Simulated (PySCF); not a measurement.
# CH₄F₃PSi: core binding energies at several levels of theory, part 3 of 4

PySCF 2.14.0. Atoms count from 0.

### Step 8. Core-electron binding energies: SCAN, X2C

The job: settings as JSON, then the geometry in Å.

```
{"job": {"kind": "xps", "basis": "pcX-1"}, "charge": 0, "multiplicity": 1}
F     -1.367645    -1.210376     1.010502
C     -1.438519    -0.317354     0.009041
F     -2.508750     0.454692     0.241811
F     -1.678586    -1.003859    -1.115160
Si     0.189507     0.723448    -0.118810
P      1.854322    -0.745532    -0.529069
H      0.309476     1.486586     1.156288
H      0.024795     1.655490    -1.269030
H      1.799264    -1.273248     0.797951
H      2.867946     0.209012    -0.204434
```

Method: delta-SCF UKS SCAN, pcX-1 on the ionised atom, pcseg-1 elsewhere, spin-free X2C.

What it wrote:

```text
ground state, core basis on atom 0 (F), 122 functions
  cycle   1  E = -972.17965817  |g| = 8.02e-01
  cycle   2  E = -971.96935299  |g| = 1.41e+00
  cycle   3  E = -972.28161012  |g| = 5.79e-02
  cycle   4  E = -972.28220505  |g| = 3.41e-02
  cycle   5  E = -972.28247742  |g| = 1.01e-02
  cycle   6  E = -972.28249176  |g| = 4.06e-03
  cycle   7  E = -972.28249409  |g| = 8.57e-04
  cycle   8  E = -972.28249511  |g| = 2.42e-04
  E(ground) = -972.32826813 Eh
hole in F 1s of atom 0
  cycle   1  E = -945.89772642  |g| = 2.57e+00
  cycle   2  E = -944.05312874  |g| = 2.54e+00
  cycle   3  E = -946.01688128  |g| = 1.10e+00
  cycle   4  E = -946.73943618  |g| = 3.18e-01
  cycle   5  E = -946.76021292  |g| = 1.85e-01
  cycle   6  E = -946.77050875  |g| = 7.31e-02
  cycle   7  E = -946.77237244  |g| = 1.27e-02
  cycle   8  E = -946.77243045  |g| = 7.36e-03
  cycle   9  E = -946.77244853  |g| = 1.73e-03
  cycle  10  E = -946.77244908  |g| = 4.32e-04
  E(ion) = -946.82541322 Eh   <S^2> = 0.7567   hole on atom = 1.000   binding energy = 693.968 eV
ground state, core basis on atom 1 (C), 122 functions
  cycle   1  E = -972.28126682  |g| = 3.91e-02
  cycle   2  E = -972.28104080  |g| = 5.02e-02
  cycle   3  E = -972.28150830  |g| = 1.00e-02
  cycle   4  E = -972.28152151  |g| = 4.00e-03
  cycle   5  E = -972.28152409  |g| = 6.05e-04
  cycle   6  E = -972.28152523  |g| = 1.96e-04
  E(ground) = -972.32484961 Eh
hole in C 1s of atom 1
  cycle   1  E = -960.79956984  |g| = 1.50e+00
  cycle   2  E = -952.97216232  |g| = 3.73e+00
  cycle   3  E = -961.06868849  |g| = 7.27e-01
  cycle   4  E = -961.23563597  |g| = 5.63e-01
  cycle   5  E = -961.33663004  |g| = 1.43e-01
  cycle   6  E = -961.34244521  |g| = 7.17e-02
  cycle   7  E = -961.34428492  |g| = 1.74e-02
  cycle   8  E = -961.34437550  |g| = 6.65e-03
  cycle   9  E = -961.34440587  |g| = 2.19e-03
  cycle  10  E = -961.34440918  |g| = 9.90e-04
  cycle  11  E = -961.34441112  |g| = 3.88e-04
  E(ion) = -961.39058996 Eh   <S^2> = 0.7714   hole on atom = 1.000   binding energy = 297.536 eV
ground state, core basis on atom 4 (Si), 134 functions
  cycle   1  E = -972.37928730  |g| = 1.82e-01
  cycle   2  E = -972.37907349  |g| = 5.62e-02
  cycle   3  E = -972.37890340  |g| = 6.28e-02
  cycle   4  E = -972.37971029  |g| = 9.60e-03
  cycle   5  E = -972.37972464  |g| = 2.75e-03
  cycle   6  E = -972.37972478  |g| = 3.33e-04
  E(ground) = -972.38152965 Eh
hole in Si 1s of atom 4
  cycle   1  E = -903.41986855  |g| = 4.35e+00
  cycle   2  E = -903.38262100  |g| = 2.17e+00
  cycle   3  E = -903.92933557  |g| = 9.21e-01
  cycle   4  E = -904.41677876  |g| = 3.56e-01
  cycle   5  E = -904.47864601  |g| = 1.29e-01
  cycle   6  E = -904.48390218  |g| = 4.74e-02
  cycle   7  E = -904.48496200  |g| = 1.21e-02
  cycle   8  E = -904.48504276  |g| = 5.00e-03
  cycle   9  E = -904.48505015  |g| = 1.73e-03
  cycle  10  E = -904.48505205  |g| = 5.36e-04
  cycle  11  E = -904.48505208  |g| = 1.42e-04
  E(ion) = -904.49768304 Eh   <S^2> = 0.7525   hole on atom = 1.000   binding energy = 1847.214 eV
hole in Si 2p of atom 4
  cycle   1  E = -968.07499067  |g| = 1.23e+00
  cycle   2  E = -967.80059092  |g| = 1.19e+00
  cycle   3  E = -968.31829293  |g| = 3.69e-01
  cycle   4  E = -968.39802125  |g| = 1.16e-01
  cycle   5  E = -968.40197466  |g| = 5.65e-02
  cycle   6  E = -968.40351365  |g| = 1.06e-02
  cycle   7  E = -968.40356839  |g| = 4.05e-03
  cycle   8  E = -968.40357530  |g| = 1.65e-03
  cycle   9  E = -968.40357758  |g| = 6.51e-04
  cycle  10  E = -968.40357593  |g| = 2.82e-04
  E(ion) = -968.41968417 Eh   <S^2> = 0.7529   hole on atom = 1.002   binding energy = 107.807 eV
  2p3/2 = 107.582 eV   2p1/2 = 108.202 eV
ground state, core basis on atom 5 (P), 134 functions
  cycle   1  E = -972.39892210  |g| = 2.16e-01
  cycle   2  E = -972.39845900  |g| = 6.26e-02
  cycle   3  E = -972.39822378  |g| = 7.24e-02
  cycle   4  E = -972.39988107  |g| = 8.07e-03
  cycle   5  E = -972.39989096  |g| = 3.92e-03
  cycle   6  E = -972.39989300  |g| = 3.73e-04
  E(ground) = -972.41309270 Eh
hole in P 1s of atom 5
  cycle   1  E = -892.22423654  |g| = 4.71e+00
  cycle   2  E = -892.49557095  |g| = 2.09e+00
  cycle   3  E = -892.98261903  |g| = 8.07e-01
  cycle   4  E = -893.31665379  |g| = 3.19e-01
  cycle   5  E = -893.36092725  |g| = 1.58e-01
  cycle   6  E = -893.36902548  |g| = 3.06e-02
  cycle   7  E = -893.36935966  |g| = 7.48e-03
  cycle   8  E = -893.36939183  |g| = 2.57e-03
  cycle   9  E = -893.36939624  |g| = 1.03e-03
  cycle  10  E = -893.36939747  |g| = 2.63e-04
  E(ion) = -893.38477858 Eh   <S^2> = 0.7519   hole on atom = 1.000   binding energy = 2150.470 eV
hole in P 2p of atom 5
  cycle   1  E = -966.95892502  |g| = 1.38e+00
  cycle   2  E = -966.88693328  |g| = 1.14e+00
  cycle   3  E = -967.30322989  |g| = 2.62e-01
  cycle   4  E = -967.33756324  |g| = 1.34e-01
  cycle   5  E = -967.34264642  |g| = 6.18e-02
  cycle   6  E = -967.34412099  |g| = 8.63e-03
  cycle   7  E = -967.34415434  |g| = 3.42e-03
  cycle   8  E = -967.34416145  |g| = 1.16e-03
  cycle   9  E = -967.34416109  |g| = 9.98e-04
  cycle  10  E = -967.34416270  |g| = 3.16e-04
  E(ion) = -967.36814139 Eh   <S^2> = 0.7532   hole on atom = 1.002   binding energy = 137.280 eV
  2p3/2 = 137.055 eV   2p1/2 = 137.942 eV
```

It took 26 s on 1 thread of Arm Neoverse V1, shared host; peak memory 0.45 GiB.

The holes in one table. −ε is the ground-state orbital energy:

| hole | stands for | environment | ΔSCF (eV; 2p as the shell's mean) | −ε (eV) | ⟨S²⟩ |
| --- | --- | --- | --- | --- | --- |
| F1s on F0 | F0, F2, F3 | fluorine of a CF3 group | 693.97 | 667.5 | 0.757 |
| C1s on C1 | C1 | CF3 carbon | 297.54 | 280.1 | 0.771 |
| Si1s on Si4 | Si4 | silicon bonded to C, P, 2 H | 1847.21 | 1794.3 | 0.752 |
| Si2p on Si4 | Si4 | silicon bonded to C, P, 2 H | 107.79 | 97.2 | 0.753 |
| P1s on P5 | P5 | phosphorus bonded to Si, 2 H | 2150.47 | 2093.2 | 0.752 |
| P2p on P5 | P5 | phosphorus bonded to Si, 2 H | 137.35 | 126.2 | 0.753 |

Each hole run stands for the others of its class of like atoms.

With the spin-orbit splitting: Si4 2p3/2 107.58, 2p1/2 108.20 eV; P5 2p3/2 137.05, 2p1/2 137.94 eV. The table gives each 2p level as the mean over the whole 2p shell (two parts 2p3/2, one part 2p1/2), which differs a little from the single hole in the log.

### Step 9. Core-electron binding energies: SCAN, X2C

Same as in step 8 but for these lines:

```diff
@@ -1,2 +1,2 @@
-{"job": {"kind": "xps", "basis": "pcX-1"}, "charge": 0, "multiplicity": 1}
+{"job": {"kind": "xps", "basis": "def2-TZVP"}, "charge": 0, "multiplicity": 1}
 F     -1.367645    -1.210376     1.010502
```

Method: delta-SCF UKS SCAN, def2-TZVP on the ionised atom, pcseg-1 elsewhere, spin-free X2C.

What it wrote:

```text
ground state, core basis on atom 0 (F), 129 functions
  cycle   1  E = -972.23906451  |g| = 7.95e-01
  cycle   2  E = -972.02267456  |g| = 1.42e+00
  cycle   3  E = -972.34143134  |g| = 6.00e-02
  cycle   4  E = -972.34193754  |g| = 4.30e-02
  cycle   5  E = -972.34230363  |g| = 1.11e-02
  cycle   6  E = -972.34232203  |g| = 3.82e-03
  cycle   7  E = -972.34232618  |g| = 8.83e-04
  cycle   8  E = -972.34232770  |g| = 2.41e-04
  E(ground) = -972.38835011 Eh
hole in F 1s of atom 0
  cycle   1  E = -945.94830513  |g| = 2.46e+00
  cycle   2  E = -944.13008520  |g| = 2.31e+00
  cycle   3  E = -945.97488013  |g| = 1.16e+00
  cycle   4  E = -946.77911138  |g| = 3.17e-01
  cycle   5  E = -946.79918773  |g| = 1.83e-01
  cycle   6  E = -946.80976975  |g| = 7.94e-02
  cycle   7  E = -946.81195585  |g| = 1.44e-02
  cycle   8  E = -946.81201672  |g| = 9.45e-03
  cycle   9  E = -946.81204553  |g| = 1.75e-03
  cycle  10  E = -946.81204768  |g| = 5.03e-04
  cycle  11  E = -946.81204705  |g| = 1.29e-04
  E(ion) = -946.86570168 Eh   <S^2> = 0.7565   hole on atom = 1.000   binding energy = 694.507 eV
ground state, core basis on atom 1 (C), 129 functions
  cycle   1  E = -972.31292357  |g| = 9.47e-02
  cycle   2  E = -972.31017056  |g| = 1.61e-01
  cycle   3  E = -972.31423756  |g| = 8.64e-03
  cycle   4  E = -972.31424742  |g| = 3.43e-03
  cycle   5  E = -972.31424744  |g| = 9.91e-04
  cycle   6  E = -972.31424848  |g| = 2.81e-04
  E(ground) = -972.35795558 Eh
hole in C 1s of atom 1
  cycle   1  E = -960.83595249  |g| = 1.47e+00
  cycle   2  E = -953.47599679  |g| = 3.43e+00
  cycle   3  E = -961.05921407  |g| = 7.42e-01
  cycle   4  E = -961.26706168  |g| = 5.39e-01
  cycle   5  E = -961.35830897  |g| = 1.58e-01
  cycle   6  E = -961.36440946  |g| = 8.31e-02
  cycle   7  E = -961.36690755  |g| = 1.87e-02
  cycle   8  E = -961.36701373  |g| = 6.57e-03
  cycle   9  E = -961.36704460  |g| = 2.23e-03
  cycle  10  E = -961.36705067  |g| = 9.68e-04
  cycle  11  E = -961.36705188  |g| = 3.82e-04
  E(ion) = -961.41319122 Eh   <S^2> = 0.7694   hole on atom = 1.000   binding energy = 297.822 eV
ground state, core basis on atom 4 (Si), 131 functions
  cycle   1  E = -972.33010287  |g| = 4.41e-02
  cycle   2  E = -972.32997019  |g| = 4.37e-02
  cycle   3  E = -972.33030972  |g| = 1.43e-02
  cycle   4  E = -972.33034834  |g| = 1.82e-03
  cycle   5  E = -972.33035175  |g| = 5.40e-04
  cycle   6  E = -972.33034867  |g| = 2.17e-04
  E(ground) = -972.33333805 Eh
hole in Si 1s of atom 4
  cycle   1  E = -903.35158398  |g| = 2.95e+00
  cycle   2  E = -903.19445642  |g| = 1.81e+00
  cycle   3  E = -903.81018815  |g| = 8.29e-01
  cycle   4  E = -904.27015491  |g| = 2.31e-01
  cycle   5  E = -904.29072663  |g| = 1.15e-01
  cycle   6  E = -904.29597461  |g| = 2.62e-02
  cycle   7  E = -904.29631088  |g| = 8.16e-03
  cycle   8  E = -904.29634270  |g| = 3.72e-03
  cycle   9  E = -904.29634857  |g| = 9.93e-04
  cycle  10  E = -904.29634862  |g| = 4.75e-04
  E(ion) = -904.30963643 Eh   <S^2> = 0.7523   hole on atom = 1.000   binding energy = 1851.019 eV
hole in Si 2p of atom 4
  cycle   1  E = -968.02517961  |g| = 1.18e+00
  cycle   2  E = -967.68990193  |g| = 1.16e+00
  cycle   3  E = -968.23821551  |g| = 4.14e-01
  cycle   4  E = -968.34401726  |g| = 1.12e-01
  cycle   5  E = -968.34723662  |g| = 6.10e-02
  cycle   6  E = -968.34900009  |g| = 1.22e-02
  cycle   7  E = -968.34907425  |g| = 3.73e-03
  cycle   8  E = -968.34908012  |g| = 1.62e-03
  cycle   9  E = -968.34908284  |g| = 7.61e-04
  cycle  10  E = -968.34908327  |g| = 3.05e-04
  E(ion) = -968.36732690 Eh   <S^2> = 0.7527   hole on atom = 1.003   binding energy = 107.921 eV
  2p3/2 = 107.702 eV   2p1/2 = 108.313 eV
ground state, core basis on atom 5 (P), 131 functions
  cycle   1  E = -972.32118506  |g| = 4.43e-02
  cycle   2  E = -972.32074078  |g| = 5.52e-02
  cycle   3  E = -972.32184389  |g| = 6.96e-03
  cycle   4  E = -972.32185037  |g| = 3.42e-03
  cycle   5  E = -972.32185116  |g| = 5.39e-04
  cycle   6  E = -972.32185316  |g| = 1.47e-04
  E(ground) = -972.33670989 Eh
hole in P 1s of atom 5
  cycle   1  E = -892.12533447  |g| = 3.19e+00
  cycle   2  E = -891.69118969  |g| = 1.93e+00
  cycle   3  E = -892.35919553  |g| = 1.04e+00
  cycle   4  E = -893.12432728  |g| = 2.00e-01
  cycle   5  E = -893.12780319  |g| = 2.07e-01
  cycle   6  E = -893.14283846  |g| = 2.92e-02
  cycle   7  E = -893.14314975  |g| = 1.32e-02
  cycle   8  E = -893.14325039  |g| = 2.65e-03
  cycle   9  E = -893.14325489  |g| = 1.51e-03
  cycle  10  E = -893.14325469  |g| = 4.92e-04
  E(ion) = -893.15987849 Eh   <S^2> = 0.7518   hole on atom = 1.000   binding energy = 2154.511 eV
hole in P 2p of atom 5
  cycle   1  E = -966.87722534  |g| = 1.32e+00
  cycle   2  E = -966.66991578  |g| = 1.13e+00
  cycle   3  E = -967.17862427  |g| = 3.51e-01
  cycle   4  E = -967.25030739  |g| = 1.39e-01
  cycle   5  E = -967.25477563  |g| = 7.83e-02
  cycle   6  E = -967.25701193  |g| = 1.02e-02
  cycle   7  E = -967.25706217  |g| = 3.55e-03
  cycle   8  E = -967.25707139  |g| = 1.25e-03
  cycle   9  E = -967.25707192  |g| = 8.13e-04
  cycle  10  E = -967.25707338  |g| = 4.12e-04
  E(ion) = -967.28379766 Eh   <S^2> = 0.7531   hole on atom = 1.002   binding energy = 137.497 eV
  2p3/2 = 137.276 eV   2p1/2 = 138.150 eV
```

Run time: 29 s. Hardware: 1 thread of Arm Neoverse V1, shared host; peak memory 0.42 GiB.

The holes in one table. −ε is the ground-state orbital energy:

| hole | stands for | environment | ΔSCF (eV; 2p as the shell's mean) | −ε (eV) | ⟨S²⟩ |
| --- | --- | --- | --- | --- | --- |
| F1s on F0 | F0, F2, F3 | fluorine of a CF3 group | 694.51 | 667.9 | 0.756 |
| C1s on C1 | C1 | CF3 carbon | 297.82 | 280.0 | 0.769 |
| Si1s on Si4 | Si4 | silicon bonded to C, P, 2 H | 1851.02 | 1795.2 | 0.752 |
| Si2p on Si4 | Si4 | silicon bonded to C, P, 2 H | 107.91 | 97.2 | 0.753 |
| P1s on P5 | P5 | phosphorus bonded to Si, 2 H | 2154.51 | 2094.3 | 0.752 |
| P2p on P5 | P5 | phosphorus bonded to Si, 2 H | 137.57 | 126.3 | 0.753 |

Each hole run stands for the others of its class of like atoms.

With the spin-orbit splitting: Si4 2p3/2 107.70, 2p1/2 108.31 eV; P5 2p3/2 137.28, 2p1/2 138.15 eV. The table gives each 2p level as the mean over the whole 2p shell (two parts 2p3/2, one part 2p1/2), which differs a little from the single hole in the log.

(Continued in part 4 of 4.)
